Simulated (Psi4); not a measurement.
# C3F6 (hexafluoropropylene): M06-L/def2-TZVP (density fitting)

What is the vertical ionisation energy of C3F6 (hexafluoropropylene) at M06-L/def2-TZVP (density fitting)? 

The calculation is run with Psi4 1.11.

## 1. The system as given

C3F6: 9 atoms, total charge 0, spin state singlet. SMILES: `FC(F)=C(F)C(F)(F)F`. The shape is that of a PBE0-D4/def2-TZVP optimisation.

Bond lengths: F1–C2 1.301 Å, C2–F3 1.303 Å, C2–C4 1.326 Å, C4–F5 1.331 Å, C4–C6 1.496 Å, C6–F7 1.336 Å, C6–F8 1.336 Å, C6–F9 1.328 Å. Some angles: F1–C2–F3 112.0°, F1–C2–C4 125.6°, F3–C2–C4 122.4°, C2–C4–F5 119.2°, C2–C4–C6 127.4°, F5–C4–C6 113.4°, C4–C6–F7 110.5°, C4–C6–F8 110.5°, C4–C6–F9 111.9°, F7–C6–F8 107.1°.

## 2. A single-point energy at M06-L/def2-TZVP (density fitting)

Contents of input.json:

```json
{
 "schema_name": "qcschema_input",
 "schema_version": 1,
 "molecule": {
  "schema_name": "qcschema_molecule",
  "schema_version": 2,
  "symbols": ["F", "C", "F", "C", "F", "C", "F", "F", "F"],
  "geometry": [3.82389861, -0.51236144, 1.12108002, 2.47888604, -0.15089463, -0.90412057, 3.87051815, -0.06659395, -2.93444232, -0.0131147, 0.10958522, -0.97313337, -1.14727163, 0.47037173, -3.18885614, -1.80614354, 0.04860376, 1.21178688, -3.49644686, -1.80308218, 0.91710299, -3.09486117, 2.21430548, 1.35827845, -0.6154838, -0.30993398, 3.39228516],
  "molecular_charge": 0,
  "molecular_multiplicity": 1,
  "fix_symmetry": "c1"
 },
 "driver": "energy",
 "model": {
  "method": "m06-l",
  "basis": "def2-TZVP"
 },
 "keywords": {
  "puream": true,
  "e_convergence": 1e-09,
  "d_convergence": 1e-08,
  "scf_type": "df",
  "dft_radial_points": 99,
  "dft_spherical_points": 590,
  "scf_properties": ["MAYER_INDICES", "WIBERG_LOWDIN_INDICES", "DIPOLE"]
 }
}
```

Launch:

```
$ psi4 --qcschema input.json -n 1 --memory 2200MB
```

stdout, shortened:

```text
[...]
  Running in c1 symmetry.
[...]
  Nuclear repulsion =  512.614790003591224
[...]
  Multiplicity = 1
[...]
  Nalpha       = 36
  Nbeta        = 36
[...]
    Number of basis functions: 279
[...]
   @DF-RKS iter   1:  -713.37529790321719   -3.76348e-02   2.44796e-03 DIIS/ADIIS
[...]
   @DF-RKS iter  12:  -713.53057312509407   -1.17552e-10   8.32639e-09 DIIS
[...]
    Orbital Energies [Eh]
    ---------------------
    Doubly Occupied:
       1A    -24.574319     2A    -24.571996     3A    -24.549666
       4A    -24.545716     5A    -24.541908     6A    -24.541898
       7A    -10.320427     8A    -10.250570     9A    -10.168577
      10A     -1.311008    11A     -1.306693    12A     -1.253231
      13A     -1.242042    14A     -1.226726    15A     -1.220387
      16A     -0.802746    17A     -0.704840    18A     -0.635594
      19A     -0.595171    20A     -0.586811    21A     -0.571421
      22A     -0.563142    23A     -0.537305    24A     -0.521156
      25A     -0.454370    26A     -0.445780    27A     -0.438522
      28A     -0.437820    29A     -0.434767    30A     -0.428529
      31A     -0.419585    32A     -0.398627    33A     -0.397902
      34A     -0.380278    35A     -0.360690    36A     -0.254725
[...]
  @DF-RKS Final Energy:  -713.53057312509407
   => Energetics <=
    Nuclear Repulsion Energy =            512.6147900035912244
    One-Electron Energy =               -2009.3301822901385094
    Two-Electron Energy =                 862.3165325428529968
    DFT Exchange-Correlation Energy =     -79.1317133813998197
    Empirical Dispersion Energy =           0.0000000000000000
    VV10 Nonlocal Energy =                  0.0000000000000000
    Total Energy =                       -713.5305731250940653
[...]
 Multipole Moments:
 ------------------------------------------------------------------------------------
     Multipole            Electronic (a.u.)      Nuclear  (a.u.)        Total (a.u.)
 ------------------------------------------------------------------------------------
 L = 1.  Multiply by 2.5417464519 to convert [e a0] to [Debye]
 Dipole X            :          0.1992350            0.2371042            0.4363392
 Dipole Y            :         -0.0395784            0.0026219           -0.0369565
 Dipole Z            :          0.1744299           -0.2391986           -0.0647687
 Magnitude           :                                                    0.4426654
[...]
```

The result, in JSON:

```text
{
 "driver": "energy",
 "model": {
  "method": "m06-l",
  "basis": "def2-TZVP"
 },
 "success": true,
 "return_result": -713.5305731250941,
 "properties": {
  "calcinfo_nbasis": 279,
  "calcinfo_nmo": 279,
  "calcinfo_nalpha": 36,
  "calcinfo_nbeta": 36,
  "calcinfo_natom": 9,
  "nuclear_repulsion_energy": 512.6147900035912,
  "return_energy": -713.5305731250941,
  "scf_one_electron_energy": -2009.3301822901385,
  "scf_two_electron_energy": 862.316532542853,
  "scf_xc_energy": -79.13171338139982,
  "scf_dipole_moment": [0.43633918573245306, -0.03695648905591556, -0.06476874593335699],
  "scf_total_energy": -713.5305731250941,
  "scf_iterations": 12
 }
}
```

Wall time 2.3 min (1 thread of AMD EPYC 7R43 (Zen 3), shared host); peak memory 1.7 GiB.

## 3. The doublet cation, same level

Contents of job.inp:

```
memory 2200 mb

molecule {
  1 2
  F      2.023520    -0.271130     0.593250
  C      1.311770    -0.079850    -0.478440
  F      2.048190    -0.035240    -1.552840
  C     -0.006940     0.057990    -0.514960
  F     -0.607110     0.248910    -1.687470
  C     -0.955770     0.025720     0.641250
  F     -1.850240    -0.954150     0.485310
  F     -1.637730     1.171760     0.718770
  F     -0.325700    -0.164010     1.795120
  symmetry c1
}

set {
  basis                def2-TZVP
  reference            uks
  puream               true
  e_convergence        1e-09
  d_convergence        1e-08
  scf_type             df
  dft_radial_points    99
  dft_spherical_points 590
  maxiter              100
}

energy_value, wavefunction = energy("m06-l", return_wfn=True)
oeprop(wavefunction, "LOWDIN_CHARGES", "WIBERG_LOWDIN_INDICES", "QUADRUPOLE")
```

Launch:

```
$ psi4 -n 1 job.inp job.out
```

job.out, shortened:

```text
[...]
  Running in c1 symmetry.
[...]
  Nuclear repulsion =  512.614789638362709
[...]
  Multiplicity = 2
[...]
  Nalpha       = 36
  Nbeta        = 35
[...]
    Number of basis functions: 279
[...]
   @DF-UKS iter   1:  -713.06516942398582    2.72494e-01   1.91450e-03 DIIS/ADIIS
[...]
   @DF-UKS iter  16:  -713.14823955538645   -7.04858e-12   9.65008e-09 DIIS
[...]
   @S^2 Observed:                7.526825687E-01
[...]
  @DF-UKS Final Energy:  -713.14823955538645
   => Energetics <=
    Nuclear Repulsion Energy =            512.6147896383627085
    One-Electron Energy =               -1991.8315094654426503
    Two-Electron Energy =                 844.7697844471369990
    DFT Exchange-Correlation Energy =     -78.7013041754435676
    Empirical Dispersion Energy =           0.0000000000000000
    VV10 Nonlocal Energy =                  0.0000000000000000
    Total Energy =                       -713.1482395553864535
  UHF NO Occupations:
  HONO-2 :   34  A 1.9995805
  HONO-1 :   35  A 1.9995404
[...]
 Multipole Moments:
 ------------------------------------------------------------------------------------
     Multipole            Electronic (a.u.)      Nuclear  (a.u.)        Total (a.u.)
 ------------------------------------------------------------------------------------
 L = 1.  Multiply by 2.5417464519 to convert [e a0] to [Debye]
 Dipole X            :          1.0149941            0.2371042            1.2520983
 Dipole Y            :         -0.0350497            0.0026219           -0.0324278
 Dipole Z            :         -0.6117586           -0.2391986           -0.8509572
 Magnitude           :                                                    1.5142423
 L = 2.  Multiply by 1.3450342976 to convert [e a0^2] to [Debye ang]
 Quadrupole XX       :       -559.7544449          534.3028293          -25.4516156
 Quadrupole XY       :         30.4910398          -30.8102196           -0.3191798
[...]
```

It took 5.5 min on 1 thread of AMD EPYC 7R43 (Zen 3), shared host; peak memory 1.7 GiB.

## 4. Outcome

At M06-L/def2-TZVP (density fitting):

| quantity | value |
| --- | --- |
| singlet C3F6: total energy | -713.53057 Eh |
| singlet C3F6: dipole moment | 1.13 D |
| singlet C3F6: HOMO energy | -6.93 eV |
| singlet C3F6: LUMO energy | -1.00 eV |
| singlet C3F6: HOMO–LUMO gap | 5.93 eV |
| doublet cation: total energy | -713.14824 Eh |
| doublet cation: HOMO energy (highest over α and β) | -15.21 eV |
| doublet cation: LUMO energy (lowest over α and β) | -13.86 eV |
| doublet cation: ⟨S²⟩ | 0.753 |
| vertical ionisation energy (to the doublet cation) | 10.404 eV |

In words: Removing an electron at fixed nuclei costs 10.40 eV (240 kcal/mol). The negative HOMO energy of the first species, 6.93 eV, lies 3.47 eV below that difference.
